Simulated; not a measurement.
# H6O3Si2: molecular dynamics

Purpose: to follow the molecule's vibrations and see whether its bonds hold. The start is relaxed first. Runs: 166 steps of 0.5 fs under a Nosé-Hoover thermostat at 700 K; 40 steps of 4 fs at constant energy, with velocities drawn for 300 K; 32 steps of 0.5 fs under a Langevin thermostat at 300 K. SMILES of the start: O[Si](O)(O)[SiH3].

Program: an electronic-structure code. Level of theory: RKS B3LYP-D4/STO-3G. These are calculated values, not measurements.

## Step 1: The structure to begin with

Bond lengths: Si1–Si2 2.220 Å, Si2–H3 1.460 Å, Si2–H4 1.460 Å, Si2–H5 1.460 Å, Si1–O6 1.680 Å, O6–H7 1.010 Å, Si1–O8 1.679 Å, O8–H9 1.010 Å, Si1–O10 1.679 Å, O10–H11 1.010 Å. Angles (14 of 15 angles, heavy atoms first): Si2–Si1–O6 109.4°, Si2–Si1–O8 109.5°, Si2–Si1–O10 109.5°, O6–Si1–O8 109.5°, O6–Si1–O10 109.5°, O8–Si1–O10 109.5°, Si1–Si2–H3 109.5°, Si1–Si2–H4 109.5°, Si1–Si2–H5 109.5°, Si1–O6–H7 109.5°, Si1–O8–H9 109.5°, Si1–O10–H11 109.5°, H3–Si2–H4 109.4°, H3–Si2–H5 109.4°.

Coordinates:

```xyz
11

Si    0.0000    0.0000    0.0000
Si    0.0000    0.0000    2.2200
H    -1.3148   -0.4067    2.7074
H     1.0096   -0.9353    2.7074
H     0.3052    1.3420    2.7074
O     1.5842    0.0000   -0.5594
H     1.9006   -0.9521   -0.6761
O    -0.7913    1.3709   -0.5594
H    -1.7491    1.1401   -0.7818
O    -0.7913   -1.3709   -0.5594
H    -1.2459   -1.8365    0.2129
```

## Step 2: Relaxing the start

input.yaml reads:

```yaml
crystal:
  periodic: [false, false, false]
  atoms:
    - { symbol: Si, position_ang: [0.0, 0.0, 0.0] }
    - { symbol: Si, position_ang: [0.0, 0.0, 2.22] }
    - { symbol: H, position_ang: [-1.3148, -0.4067, 2.7074] }
    - { symbol: H, position_ang: [1.0096, -0.9353, 2.7074] }
    - { symbol: H, position_ang: [0.3052, 1.342, 2.7074] }
    - { symbol: O, position_ang: [1.5842, 0.0, -0.5594] }
    - { symbol: H, position_ang: [1.9006, -0.9521, -0.6761] }
    - { symbol: O, position_ang: [-0.7913, 1.3709, -0.5594] }
    - { symbol: H, position_ang: [-1.7491, 1.1401, -0.7818] }
    - { symbol: O, position_ang: [-0.7913, -1.3709, -0.5594] }
    - { symbol: H, position_ang: [-1.2459, -1.8365, 0.2129] }
basis:
  gaussian: { orbitals: STO-3G }
hamiltonian:
  xc: b3lyp
  dispersion: d4
relax:
  f_tol: 0.02
  max_steps: 40
```

The run is started by

```sh
$ dft run input.yaml --threads 1 --pin off --max-ram 2048MiB --backend cpu --events-out ev --progress --plain --runs-dir out
```

The program printed, shortened:

```text
Warning: RAYON_NUM_THREADS=1 ignored (pool sized by the plan → 1); use --threads N
[...]
Functional definition: B3LYP
[...]
536 factors; integrals over basis functions are off by at most 1.2e-5 eV
[...]
mean field -21726.12710028 eV, -798.4204444372 hartree, gradient 8.9e-6 eV, S^2 0.000000; 0 other end points of the search recorded, 0 dependent functions left out
[...]
reference -21726.12729560 eV, -798.4204516152 hartree; 29, 29 occupied and 10, 10 virtual orbitals, 536 factors
relax step   1: F+E_penalty+E_count = -21726.53258749 eV  Δ(F+E_penalty+E_count) = +0.000e0 eV  max|allowed force component| = 1.275e0 eV/Å  Δτ_max = 0.0000 Å  (23 SCF iters, accepted)
[...]
relax step   3: F+E_penalty+E_count = -21726.78661329 eV  Δ(F+E_penalty+E_count) = -4.410e-2 eV  max|allowed force component| = 3.354e-1 eV/Å  Δτ_max = 0.0771 Å  (25 SCF iters, accepted)
[...]
relax step   5: F+E_penalty+E_count = -21726.84103539 eV  Δ(F+E_penalty+E_count) = -3.540e-2 eV  max|allowed force component| = 3.040e-1 eV/Å  Δτ_max = 0.2000 Å  (29 SCF iters, accepted)
[...]
relax step   7: F+E_penalty+E_count = -21726.92404331 eV  Δ(F+E_penalty+E_count) = -3.278e-2 eV  max|allowed force component| = 2.714e-1 eV/Å  Δτ_max = 0.1999 Å  (29 SCF iters, accepted)
[...]
relax step   9: F+E_penalty+E_count = -21726.95590071 eV  Δ(F+E_penalty+E_count) = -8.515e-3 eV  max|allowed force component| = 1.047e-1 eV/Å  Δτ_max = 0.2000 Å  (30 SCF iters, accepted)
[...]
relax step  10: F+E_penalty+E_count = -21726.95788175 eV  Δ(F+E_penalty+E_count) = -1.981e-3 eV  max|allowed force component| = 2.622e-1 eV/Å  Δτ_max = 0.1511 Å  (31 SCF iters, accepted)
[...]
relax step  11: F+E_penalty+E_count = -21726.96151267 eV  Δ(F+E_penalty+E_count) = -3.631e-3 eV  max|allowed force component| = 2.512e-2 eV/Å  Δτ_max = 0.0647 Å  (24 SCF iters, accepted)
[...]
537 factors; integrals over basis functions are off by at most 2.1e-5 eV
[...]
mean field -21726.56914159 eV, -798.4366891560 hartree, gradient 1.6e-5 eV, S^2 0.000000; 0 other end points of the search recorded, 0 dependent functions left out
[...]
reference -21726.56934344 eV, -798.4366965737 hartree; 29, 29 occupied and 10, 10 virtual orbitals, 537 factors
```

## Step 3: The output, continued: start relaxed

The log, continued, shortened:

```text
relax step  12: F+E_penalty+E_count = -21726.96310213 eV  Δ(F+E_penalty+E_count) = -1.589e-3 eV  max|allowed force component| = 2.307e-2 eV/Å  Δτ_max = 0.0758 Å  (24 SCF iters, accepted)
[...]
relax step  14: F+E_penalty+E_count = -21726.96295365 eV  Δ(F+E_penalty+E_count) = +1.485e-4 eV  max|allowed force component| = 5.447e-2 eV/Å  Δτ_max = 0.0199 Å  (25 SCF iters, rejected (line search))
[...]
relax step  16: F+E_penalty+E_count = -21726.96345412 eV  Δ(F+E_penalty+E_count) = -1.710e-4 eV  max|allowed force component| = 1.423e-1 eV/Å  Δτ_max = 0.0553 Å  (24 SCF iters, accepted)
[...]
relax step  18: F+E_penalty+E_count = -21726.96393576 eV  Δ(F+E_penalty+E_count) = -2.303e-4 eV  max|allowed force component| = 5.032e-3 eV/Å  Δτ_max = 0.0185 Å  (25 SCF iters, accepted)
[...]
Atom 1 at     0.036180     0.041830     2.453424 Å, force    -0.000843     0.002421    -0.002155 eV/Å
Atom 2 at    -1.256198    -0.242944     3.033956 Å, force    -0.000120     0.001462     0.000087 eV/Å
Atom 3 at     0.983290    -0.897065     3.008092 Å, force     0.000427     0.000001    -0.000927 eV/Å
Atom 4 at     0.427755     1.372206     2.857367 Å, force     0.000232    -0.000977     0.002805 eV/Å
Atom 5 at     1.503346     0.043878    -0.513462 Å, force     0.000104    -0.009595    -0.013006 eV/Å
Atom 6 at     1.484603    -0.612448    -1.299494 Å, force     0.001317     0.011171     0.011974 eV/Å
Atom 7 at    -1.117155     1.102629    -0.316944 Å, force    -0.001601     0.003117     0.000627 eV/Å
Atom 8 at    -1.058530     1.101099    -1.339244 Å, force     0.000684    -0.001306    -0.000183 eV/Å
Atom 9 at    -0.545188    -1.635187    -0.489150 Å, force     0.005174    -0.004467    -0.006031 eV/Å
Atom 10 at    -1.502654    -1.785176    -0.164802 Å, force    -0.005328     0.000847     0.003505 eV/Å
Dipole moment:    -0.207862    -0.176961    -0.111729 e Å
```

Wall time 50 s (1 thread of Arm Neoverse V2, shared host); peak memory 0.11 GiB.

The steps of the relaxation:

```
step  energy from step 1 (eV)  largest force component (eV/Å)
   1                   0.0000                          1.2746
   2                  -0.2099                          0.7159
   3                  -0.2540                          0.3354
   4                  -0.2731                          0.2189
   5                  -0.3084                          0.3040
   6                  -0.3587                          0.1646
   7                  -0.3915                          0.2714
   8                  -0.4148                          0.1586
   9                  -0.4233                          0.1047
  10                  -0.4253                          0.2622
  11                  -0.4289                          0.0251
  12                  -0.4305                          0.0231
 13x                  -0.4254                          0.5551
 14x                  -0.4304                          0.0545
  15                  -0.4307                          0.0088
  16                  -0.4309                          0.1423
  17                  -0.4311                          0.0462
  18                  -0.4313                          0.0050
  19                  -0.4314                          0.0343
  20                  -0.4314                          0.0130
```

Step 1 is the start. 2 steps were tried and not accepted (marked x).

After: Bond lengths: Si1–Si2 2.273 Å, Si2–H3 1.445 Å, Si2–H4 1.444 Å, Si2–H5 1.444 Å, Si1–O6 1.713 Å, O6–H7 1.024 Å, Si1–O8 1.714 Å, O8–H9 1.024 Å, Si1–O10 1.718 Å, O10–H11 1.022 Å. Angles (14 of 15 angles, heavy atoms first): Si2–Si1–O6 111.5°, Si2–Si1–O8 105.1°, Si2–Si1–O10 118.2°, O6–Si1–O8 111.5°, O6–Si1–O10 101.1°, O8–Si1–O10 109.5°, Si1–Si2–H3 110.6°, Si1–Si2–H4 110.8°, Si1–Si2–H5 111.2°, Si1–O6–H7 103.3°, Si1–O8–H9 105.0°, Si1–O10–H11 105.9°, H3–Si2–H4 107.7°, H3–Si2–H5 108.2°.

## Step 4: Run 1

166 steps of 0.5 fs under a Nosé-Hoover thermostat at 700 K, from the relaxed start.

input.yaml reads:

```yaml
crystal:
  periodic: [false, false, false]
  atoms:
    - { symbol: Si, position_ang: [-0.04825, -0.137321, 0.189257] }
    - { symbol: Si, position_ang: [0.03618, 0.04183, 2.453424] }
    - { symbol: H, position_ang: [-1.256198, -0.242944, 3.033956] }
    - { symbol: H, position_ang: [0.98329, -0.897065, 3.008092] }
    - { symbol: H, position_ang: [0.427755, 1.372206, 2.857367] }
    - { symbol: O, position_ang: [1.503346, 0.043878, -0.513462] }
    - { symbol: H, position_ang: [1.484603, -0.612448, -1.299494] }
    - { symbol: O, position_ang: [-1.117155, 1.102629, -0.316944] }
    - { symbol: H, position_ang: [-1.05853, 1.101099, -1.339244] }
    - { symbol: O, position_ang: [-0.545188, -1.635187, -0.48915] }
    - { symbol: H, position_ang: [-1.502654, -1.785176, -0.164802] }
basis:
  gaussian: { orbitals: STO-3G }
hamiltonian:
  xc: b3lyp
  dispersion: d4
md:
  timestep: 0.5
  n_steps: 166
  ensemble: nvt_nose_hoover
  temperature: 700.0
  initial_velocities: maxwell_boltzmann
  seed: 23922
  nose_hoover: { tau: 20.0, chain_length: 5 }
```

The run is started by

```sh
$ dft run input.yaml --threads 1 --pin off --max-ram 2048MiB --backend cpu --events-out ev --progress --plain --runs-dir out
```

The program printed, shortened:

```text
Warning: RAYON_NUM_THREADS=1 ignored (pool sized by the plan → 1); use --threads N
[...]
Functional definition: B3LYP
[...]
540 factors; integrals over basis functions are off by at most 1.1e-5 eV
[...]
mean field -21726.57002238 eV, -798.4367215244 hartree, gradient 5.8e-5 eV, S^2 0.000000; 0 other end points of the search recorded, 0 dependent functions left out
[...]
reference -21726.57022417 eV, -798.4367289399 hartree; 29, 29 occupied and 10, 10 virtual orbitals, 540 factors
md step     0: t =     0.00 fs  T =   700.0 K  F+E_penalty+E_count = -21726.96401920 eV  E_kin = 0.814338 eV  conserved = -21726.14968121 eV  (21 SCF iters)
[...]
md step    20: t =    10.00 fs  T =   270.9 K  F+E_penalty+E_count = -21726.43202963 eV  E_kin = 0.315119 eV  conserved = -21726.14586608 eV  (26 SCF iters, 3 dispersion substeps)
[...]
md step    40: t =    20.00 fs  T =   421.1 K  F+E_penalty+E_count = -21726.45184163 eV  E_kin = 0.489862 eV  conserved = -21726.14486417 eV  (26 SCF iters, 3 dispersion substeps)
[...]
md step    60: t =    30.00 fs  T =   640.3 K  F+E_penalty+E_count = -21726.49936600 eV  E_kin = 0.744883 eV  conserved = -21726.14805297 eV  (26 SCF iters, 3 dispersion substeps)
[...]
md step    80: t =    40.00 fs  T =   485.1 K  F+E_penalty+E_count = -21726.20057162 eV  E_kin = 0.564292 eV  conserved = -21726.14497760 eV  (26 SCF iters, 3 dispersion substeps)
md step    81: t =    40.50 fs  T =   422.2 K  F+E_penalty+E_count = -21726.12196288 eV  E_kin = 0.491198 eV  conserved = -21726.14313126 eV  (26 SCF iters, 3 dispersion substeps)
```

## Step 5: The log goes on: dynamics from the start

The log, continued, shortened:

```text
md step    82: t =    41.00 fs  T =   391.8 K  F+E_penalty+E_count = -21726.08237918 eV  E_kin = 0.455747 eV  conserved = -21726.14241815 eV  (27 SCF iters, 3 dispersion substeps)
[...]
md step   103: t =    51.50 fs  T =   702.1 K  F+E_penalty+E_count = -21726.32419845 eV  E_kin = 0.816781 eV  conserved = -21726.14621300 eV  (26 SCF iters, 3 dispersion substeps)
[...]
md step   124: t =    62.00 fs  T =   855.6 K  F+E_penalty+E_count = -21726.32944569 eV  E_kin = 0.995371 eV  conserved = -21726.14492924 eV  (26 SCF iters, 3 dispersion substeps)
[...]
md step   145: t =    72.50 fs  T =   387.8 K  F+E_penalty+E_count = -21725.70502042 eV  E_kin = 0.451132 eV  conserved = -21726.14302611 eV  (27 SCF iters, 3 dispersion substeps)
[...]
Atom 1 at     0.037656    -0.111670     2.401264 Å, force     0.026668     3.441063     1.718592 eV/Å
Atom 2 at    -0.704740    -1.072180     3.120568 Å, force    -0.361080    -0.972816     0.160488 eV/Å
Atom 3 at     1.445465    -0.202126     2.744351 Å, force    -0.161296    -0.135647     0.180174 eV/Å
Atom 4 at    -0.475173     1.223501     3.017921 Å, force     0.865509    -1.830445    -1.003580 eV/Å
Atom 5 at     1.386041     0.261186    -0.640373 Å, force     2.015389    -0.219978     0.209404 eV/Å
Atom 6 at     2.187766     0.332910     0.025171 Å, force    -1.026976    -0.337602    -0.643184 eV/Å
Atom 7 at    -0.890141     1.115614    -0.526326 Å, force    -2.460587     1.407680    -0.489345 eV/Å
Atom 8 at    -0.223187     1.538513    -1.149369 Å, force     0.455215     0.213629    -0.398621 eV/Å
Atom 9 at    -0.762814    -1.734253    -0.163820 Å, force     3.430504     1.933075    -2.469163 eV/Å
Atom 10 at    -1.479345    -1.720532     0.489380 Å, force    -2.516306    -0.128109     2.183627 eV/Å
Dipole moment:     0.223419     0.099113     0.266610 e Å
```

It took 6.7 min on 1 thread of Arm Neoverse V2, shared host; peak memory 0.11 GiB.

## Step 6: The trajectory

One step in 9; energies are changes from step 0:

```
time (fs)  T (K)  potential energy change (meV/atom)  conserved energy change (meV/atom)
      0.0    700                                 0.0                                0.00
      4.5    533                                18.2                                0.10
      9.0    281                                46.8                                0.31
     13.5    429                                34.7                                0.07
     18.0    548                                28.3                                0.02
     22.5    422                                50.9                                0.35
     27.0    542                                48.2                                0.28
     31.5    684                                40.2                                0.17
     36.0    557                                57.9                                0.33
     40.5    422                                76.6                                0.60
     45.0    512                                70.6                                0.30
     49.5    611                                64.3                                0.32
     54.0    728                                59.8                                0.54
     58.5    898                                49.9                                0.45
     63.0    942                                49.2                                0.13
     67.5    557                                92.7                                0.34
     72.0    420                               110.6                                0.52
     76.5    849                                70.3                                0.15
     81.0    922                                69.5                                0.11
     83.0    782                                88.5                                0.71
```

time (fs), T (K) and a bar:
```
      0.0        700 #################
      3.5        472 ########
      7.0        395 #####
     11.0        311 #
     14.5        321 ##
     18.0        548 ###########
     21.5        382 ####
     25.5        629 ##############
     29.0        477 ########
     32.5        548 ###########
     36.0        557 ###########
     39.5        557 ###########
     43.5        595 #############
     47.0        278 
     50.5        704 #################
     54.0        728 ##################
     57.5       1016 ##############################
     61.5        785 #####################
     65.0        591 #############
     68.5        620 ##############
     72.0        420 ######
     76.0        838 #######################
     79.5        620 ##############
     83.0        782 ####################
```

## Step 7: Positions and forces

Extended XYZ, with forces in eV/Å:

```xyz
11
time_fs=10.5 T=283 dE=0.5214
Si   -0.046   -0.077    0.205   -0.668   -2.865   -0.343
Si    0.023    0.011    2.474    2.221    2.078    0.487
H    -1.006   -0.289    3.428   -0.601   -0.032   -0.270
H     1.138   -0.875    2.853   -0.448    0.486   -0.138
H     0.495    1.475    2.707   -0.689   -2.161   -0.020
O     1.485    0.038   -0.529    0.400   -0.493   -0.472
H     1.533   -0.880   -1.018    0.067    0.738    0.322
O    -1.119    1.059   -0.378   -0.601    1.091    0.060
H    -0.848    1.202   -1.344   -0.005    0.089   -0.388
O    -0.556   -1.630   -0.509    2.086    1.673   -0.019
H    -1.404   -1.803   -0.031   -1.763   -0.605    0.779
11
time_fs=21.0 T=376 dE=0.5843
Si   -0.070   -0.101    0.212   -0.559    0.471   -0.466
Si    0.040   -0.009    2.501    2.223    2.938    0.205
H    -1.046   -0.347    3.386   -0.107   -0.301   -0.107
H     1.275   -0.774    2.743   -0.799    0.007    0.311
H     0.502    1.468    2.868   -1.003   -2.528   -0.603
O     1.481    0.032   -0.554   -0.102   -0.727    0.187
H     1.710   -0.980   -0.691   -0.190    0.977    0.021
O    -1.147    1.079   -0.461    0.462   -0.038    0.734
H    -0.707    1.324   -1.346    0.104    0.001   -0.256
O    -0.546   -1.562   -0.482    1.504   -0.182   -1.044
H    -1.312   -1.955   -0.009   -1.533   -0.618    1.017
11
time_fs=31.0 T=713 dE=0.3979
Si   -0.112   -0.114    0.209    1.398    2.523   -0.155
Si    0.092   -0.007    2.520   -0.810    0.044   -0.325
H    -1.106   -0.605    3.074   -0.008    0.188    0.108
H     1.148   -0.882    2.954    0.300    0.095   -0.016
H     0.257    1.333    3.088    0.020   -0.465   -0.263
O     1.457    0.030   -0.567   -0.334    0.089    0.336
H     1.918   -0.883   -0.391   -0.513    0.501   -0.054
O    -1.148    1.113   -0.531    0.923   -0.595    0.824
H    -0.581    1.398   -1.339   -0.023   -0.055   -0.017
O    -0.537   -1.550   -0.461   -0.919   -2.343   -0.354
H    -1.248   -2.014    0.101   -0.034    0.018   -0.085
11
time_fs=41.5 T=403 dE=0.8714
Si   -0.118   -0.058    0.196    0.421   -1.672   -0.018
Si    0.125   -0.020    2.529   -2.129   -3.576   -2.876
H    -1.118   -0.723    2.810    0.153    0.137    0.409
H     1.104   -0.839    3.126    0.992   -0.461    0.028
H     0.048    1.119    3.194   -0.058    3.731    1.810
O     1.398    0.055   -0.564    0.234    0.683   -0.387
H     1.930   -0.653   -0.072    0.471   -0.276   -0.029
O    -1.093    1.122   -0.565    0.272    0.370   -0.087
H    -0.474    1.430   -1.334   -0.336   -0.101    0.275
O    -0.570   -1.655   -0.454   -1.366    0.236    2.221
H    -1.277   -2.071    0.247    1.345    0.928   -1.347
11
time_fs=52.0 T=674 dE=0.6834
Si   -0.109   -0.053    0.180   -0.390   -2.618    0.637
Si    0.107   -0.054    2.518   -1.571   -2.524   -1.842
H    -1.083   -0.800    2.970    0.782    0.047   -0.013
H     1.316   -0.679    2.971    0.186   -0.252   -0.037
H    -0.016    1.128    3.159   -0.046    2.755    1.145
O     1.372    0.109   -0.573    0.465    0.797   -1.195
H     2.053   -0.320    0.015    0.793   -0.499    0.500
O    -1.028    1.143   -0.583   -0.412    0.638   -0.286
H    -0.433    1.472   -1.359   -0.146   -0.298    0.404
O    -0.611   -1.710   -0.389   -1.173    1.107    2.258
H    -1.326   -2.040    0.362    1.513    0.847   -1.571
11
time_fs=62.0 T=856 dE=0.6346
Si   -0.109   -0.131    0.180    0.858    2.068    0.129
Si    0.051   -0.092    2.485    1.295    1.748    0.616
H    -0.744   -1.013    3.326    0.124    0.658   -0.559
H     1.459   -0.554    2.642   -0.910    0.316    0.124
H     0.054    1.388    2.984   -0.234   -2.333   -0.497
O     1.411    0.185   -0.615   -1.218   -0.131   -0.325
H     2.194   -0.005   -0.009    0.177   -0.320    0.606
O    -0.990    1.186   -0.593    0.448   -0.998    0.422
H    -0.319    1.411   -1.346   -0.176   -0.001    0.214
O    -0.639   -1.659   -0.273   -1.408   -1.330    0.389
H    -1.369   -1.912    0.447    1.043    0.322   -1.118
11
time_fs=72.5 T=388 dE=1.2590
Si   -0.084   -0.154    0.184    0.118    2.454   -0.804
Si    0.017   -0.122    2.435    2.381    4.132    1.458
H    -0.517   -0.984    3.456   -0.554   -0.284   -0.259
H     1.493   -0.373    2.485   -1.004    0.154    0.380
H    -0.093    1.434    2.938    0.059   -3.252   -0.882
O     1.420    0.252   -0.657   -0.431   -1.101    1.536
H     2.118    0.182    0.110   -0.110    0.036   -0.669
O    -0.934    1.172   -0.571   -0.304   -0.949    0.650
H    -0.234    1.402   -1.278    0.137    0.261   -0.192
O    -0.691   -1.652   -0.181    1.055   -1.126   -2.410
H    -1.421   -1.831    0.454   -1.347   -0.326    1.191
11
time_fs=83.0 T=782 dE=0.9736
Si   -0.048   -0.100    0.170   -0.267   -3.371    0.552
Si    0.038   -0.112    2.401    0.027    3.441    1.719
H    -0.705   -1.072    3.121   -0.361   -0.973    0.161
H     1.446   -0.202    2.744   -0.161   -0.136    0.180
H    -0.475    1.224    3.018    0.866   -1.830   -1.004
O     1.386    0.261   -0.640    2.015   -0.220    0.209
H     2.188    0.333    0.025   -1.027   -0.338   -0.643
O    -0.890    1.116   -0.526   -2.461    1.408   -0.489
H    -0.223    1.538   -1.149    0.455    0.214   -0.399
O    -0.763   -1.734   -0.164    3.430    1.933   -2.469
H    -1.479   -1.720    0.489   -2.516   -0.128    2.184
```

Reading of run 1. Against a set 700 K the second half averages 657 K with a spread of 193 K. The conserved energy strays from its start by at most 0.99 meV/atom, 1.6 % of the mean kinetic energy, so a step of 0.5 fs is short enough over this time. The bonding pattern survives the run.

(Continued in part 2 of 2.)
